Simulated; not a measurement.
**CaB2C6: a trial structure relaxed**

Aim: relax CaB2C6 from this start, Ti6Si2B type (P-62m, No. 189), and see where it ends.

Computed with an electronic-structure code (DFT PBE, scalar-relativistic, plane waves, PAW, unless a step's input says otherwise).

2 further runs of the same task are left out: 2 set aside as unsound or not needed. Runs told in other sessions of the task aren't counted.

**1. The starting structure**

Symmetry: P-62m, No. 189, hexagonal system. The conventional cell has a = 6.300 Å, b = 6.300 Å, c = 3.092 Å, α = 90.00°, β = 90.00°, γ = 120.00°. Ca (site symmetry -62m) is surrounded by 9 C at 2.17 to 2.52 Å. Around B (site symmetry -6) lie 9 C at 2.44 to 2.47 Å. Around C (site symmetry m2m) lie 4 B at 2.47 Å and 1 Ca at 2.52 Å and 6 C at 2.69 to 2.73 Å. C (site symmetry m2m) has 2 Ca at 2.17 Å in its first shell of neighbours.

Structure file:

```
CELL_PARAMETERS angstrom
6.30034 0.00000 0.00000
-3.15017 5.45625 0.00000
0.00000 0.00000 3.09177
ATOMIC_POSITIONS crystal
Ca 0.00000 0.00000 0.00000
B 0.33333 0.66667 0.50000
B 0.66667 0.33333 0.50000
C 0.59960 0.00000 0.00000
C 0.40040 0.40040 0.00000
C 0.00000 0.59960 0.00000
C 0.24180 0.00000 0.50000
C 0.75820 0.75820 0.50000
C 0.00000 0.24180 0.50000
```

**2. Quick check of gap, pressure and forces**

input.yaml reads:

```yaml
crystal:
  lattice:
    - [6.3003355921, 0.0, 0.0]
    - [-3.1501677961, 5.4562506751, 0.0]
    - [0.0, 0.0, 3.0917732114]
  atoms:
    - { symbol: Ca, position: [0.0, 0.0, 0.0] }
    - { symbol: B, position: [0.3333333333, 0.6666666667, 0.5] }
    - { symbol: B, position: [0.6666666667, 0.3333333333, 0.5] }
    - { symbol: C, position: [0.5996, 0.0, 0.0] }
    - { symbol: C, position: [0.4004, 0.4004, 0.0] }
    - { symbol: C, position: [0.0, 0.5996, 0.0] }
    - { symbol: C, position: [0.2418, 0.0, 0.5] }
    - { symbol: C, position: [0.7582, 0.7582, 0.5] }
    - { symbol: C, position: [0.0, 0.2418, 0.5] }
basis:
  ecutwfc: 420
kpoints:
  mp_grid: { grid: [3, 3, 6] }
hamiltonian:
  xc: pbe
scf:
  occupations: { method: gaussian, width: 0.1 }
  lower_state_search: "off"
output:
  forces: true
  stress: true
  eigenvalues: true
```

The run is started by

```bash
$ dft run input.yaml --threads 1 --pin off --max-ram 2560MiB --backend cpu --events-out ev --progress --plain --runs-dir out
```

Standard output (excerpt; [...] marks lines left out):

```text
Warning: RAYON_NUM_THREADS=1 ignored (pool sized by the plan → 1); use --threads N
[...]
Pseudopotentials: kind: paw
Pseudopotential: Ca, paw, valence charge 10, recommended cutoff 420 eV (normal), Ca.paw
Pseudopotential: B, paw, valence charge 3, recommended cutoff 420 eV (normal), B.paw
Pseudopotential: C, paw, valence charge 4, recommended cutoff 420 eV (normal), C.paw
Functional definition: PBE
[...]
Crystal: 9 atoms, lattice volume = 106.283 Å³
Basis set: ecut = 420 eV, 2075 PW (Γ), exchange–correlation on 90×90×48 points (8 copies of the dense FFT grid, shifted against one another)
Bands: 29, of which v1, the nominal top of the filled ones, is band 20 counted from 1 (19 counted from 0)
Symmetry: 12 space group operations
[...]
Fermi energy:    5.661355 eV
[...]
--- Forces (eV/Å), atoms counted from 1 ---
  atom   1  Ca     0.00000000     0.00000000     0.00000000
  atom   2  B     -0.00000000    -0.00000000     0.00000000
  atom   3  B     -0.00000000    -0.00000000     0.00000000
  atom   4  C     -1.57766336    -0.00000000     0.00000000
  atom   5  C      0.78883168     1.36629655     0.00000000
  atom   6  C      0.78883168    -1.36629655     0.00000000
  atom   7  C      5.06260632     0.00000000     0.00000000
  atom   8  C     -2.53130316    -4.38434568     0.00000000
[...]
--- Stress (GPa, compression-positive) ---
      -19.200857      -0.000000       0.000000
       -0.000000     -19.200857       0.000000
        0.000000       0.000000       3.561688
  P = ⅓ Tr σ = -11.6133 GPa (-116.133 kbar)
--- Band table (eV; the first three rows and the last of 12) ---
[... band rows left out ...]
[...]
```

Wall time 3.1 s (1 thread of Arm Neoverse V2, shared host); peak memory 0.29 GiB.

From the probe: pressure -11.6 GPa, largest force 5.06 eV/Å, gap on this mesh none (metal). With stress or forces this large, a rough relaxation on a coarse mesh goes ahead of the careful one.

(Part 1 of 3 ends here.)
